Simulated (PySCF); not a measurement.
# CHBr (SMILES [CH]Br): UCCSD(T)/STO-3G

Aim: the vertical triplet–singlet gap of CHBr at UCCSD(T)/STO-3G, from 2 runs. 

The results are computed with PySCF 2.14.0.

5 further runs of the same task are left out: 5 set aside as unsound or not needed.

### 1 Starting point

CHBr: 3 atoms, total charge 0, spin state triplet. As SMILES, `[CH]Br`. The coordinates come from a GFN2-xTB relaxation.

Bond lengths: C1–Br2 1.787 Å, C1–H3 1.068 Å. Angles: Br2–C1–H3 126.6°.

### 2 A single-point energy at UCCSD(T)/STO-3G

File mol.xyz:

```xyz
3

C     -0.278470    -0.341340    -0.186950
Br     1.257870    -0.061580     0.682540
H     -0.979400     0.402920    -0.495590
```

File input.py:

```python
# [CH]Br
from pyscf import gto, scf, cc

molecule = gto.M(
    atom='mol.xyz',
    verbose=3,
    basis='sto-3g',
    spin=2,
    max_memory=1860,
)

calc0 = scf.UHF(molecule)
calc0.conv_tol = 1e-10
calc0.kernel()
if not calc0.converged:
    calc0 = calc0.newton().run(calc0.mo_coeff, calc0.mo_occ)

mycc = cc.CCSD(calc0, frozen=10)
mycc.kernel()
e_t = mycc.ccsd_t()
e_tot = mycc.e_tot + e_t
print(f'total energy: {e_tot:.8f} hartree')
```

On the command line:

```
$ OMP_NUM_THREADS=1 python input.py
```

The log of the run:

```text
WARN: HOMO -0.0941898511830556 >= LUMO -0.216292882953169

converged SCF energy = -2582.53888365637  <S^2> = 2.0175993  2S+1 = 3.01171
E(UCCSD) = -2582.583621147564  E_corr = -0.04473749119540703
UCCSD(T) correction = -0.000616815169112345
total energy: -2582.58423796 hartree
```

Wall time 0.87 s (1 thread of Arm Neoverse V1, shared host); peak memory 0.1 GiB.

### 3 The singlet, same level

File start.xyz:

```xyz
3

C     -0.278470    -0.341340    -0.186950
Br     1.257870    -0.061580     0.682540
H     -0.979400     0.402920    -0.495590
```

File run.py:

```python
from pyscf import gto, scf, cc

mol = gto.M(
    atom='start.xyz',
    max_memory=1860,
    verbose=3,
    basis='sto-3g',
)

hf = scf.RHF(mol)
hf.conv_tol = 1e-10
hf.kernel()
if not hf.converged:
    hf = hf.newton().run(hf.mo_coeff, hf.mo_occ)

mycc = cc.CCSD(hf, frozen=10)
mycc.kernel()
e_t = mycc.ccsd_t()
e_tot = mycc.e_tot + e_t
print(f'total energy: {e_tot:.8f} hartree')
```

On the command line:

```
$ OMP_NUM_THREADS=1 python run.py
```

The log of the run:

```text
converged SCF energy = -2582.46777728142
E(CCSD) = -2582.536786623886  E_corr = -0.06900934246905094
CCSD(T) correction = -0.00214312965635337
total energy: -2582.53892975 hartree
```

Wall time 0.8 s (1 thread of Arm Neoverse V1, shared host); peak memory 0.1 GiB.

### 4 What came out

At UCCSD(T)/STO-3G, 10 core orbitals frozen:

```
                                                           quantity           value
                                              triplet: total energy  -2582.58424 Eh
                      triplet: dipole moment (Hartree–Fock density)          0.91 D
triplet: HOMO energy (Hartree–Fock orbitals) (highest over α and β)        -7.60 eV
 triplet: LUMO energy (Hartree–Fock orbitals) (lowest over α and β)         7.50 eV
              triplet: correlation energy (10 core orbitals frozen)       -45.4 mEh
                                            triplet: (T) correction       -0.62 mEh
                         triplet: ⟨S²⟩ of the reference determinant           2.018
                                             triplet: T1 diagnostic           0.009
                                              singlet: total energy  -2582.53893 Eh
                      singlet: dipole moment (Hartree–Fock density)          1.61 D
                       singlet: HOMO energy (Hartree–Fock orbitals)        -6.64 eV
                       singlet: LUMO energy (Hartree–Fock orbitals)         5.93 eV
                     singlet: HOMO–LUMO gap (Hartree–Fock orbitals)        12.57 eV
              singlet: correlation energy (10 core orbitals frozen)       -71.2 mEh
                                            singlet: (T) correction       -2.14 mEh
                                             singlet: T1 diagnostic           0.015
                   vertical energy of the singlet above the triplet        1.233 eV
```

**Reading.** At this shape the singlet lies 1.23 eV (119 kJ/mol) above the triplet. In a minimal basis such a difference can be off by several eV, whatever the method. Mulliken charges (triplet) of the mean-field density run from -0.11 on C1 to +0.07 on H3. The triples (triplet) make up 1.4 % of the correlation energy. Mulliken charges (singlet) of the mean-field density run from -0.12 on C1 to +0.06 on Br2. The triples (singlet) make up 3.0 % of the correlation energy.
